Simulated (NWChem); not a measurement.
Molecule: C$_{3}$H$_{6}$O$_{2}$; SMILES C1OCC1O

```xyz
11

O     -0.0388    -1.7353    -0.3244
C      0.0268    -0.5456     0.4178
C     -1.0280     0.4987     0.0176
O     -0.0274     1.5310    -0.1036
C      1.0314     0.5579    -0.0063
H      0.5958    -2.3656     0.0608
H      0.0460    -0.7340     1.5165
H     -1.5042     0.2361    -0.9569
H     -1.8190     0.7544     0.7561
H      1.4997     0.3246    -0.9928
H      1.8213     0.8613     0.7168
```
Atoms are numbered in this order, from 1.

Program: NWChem. Coordinates come from a PBE-D3(BJ)/def2-SVP optimisation. Level: PBE0/def2-SVP with COSMO at NWChem's default radii, gas-phase geometry; rows give the dielectric constant.

```json
[
 {"dielectric constant": "3.9", "electrostatic solvation energy (kcal/mol)": "___", "dipole in solution (D)": "3.18"},
 {"dielectric constant": "4.8", "electrostatic solvation energy (kcal/mol)": "-6.1", "dipole in solution (D)": "3.22"},
 {"dielectric constant": "7.6", "electrostatic solvation energy (kcal/mol)": "-6.8", "dipole in solution (D)": "3.29"},
 {"dielectric constant": "11.7", "electrostatic solvation energy (kcal/mol)": "-7.2", "dipole in solution (D)": "3.33"},
 {"dielectric constant": "37.5", "electrostatic solvation energy (kcal/mol)": "-7.7", "dipole in solution (D)": "3.38"}
]
```

### Question
What belongs in the gaps?

### Answer

- 3.9, electrostatic solvation energy (kcal/mol): -5.7
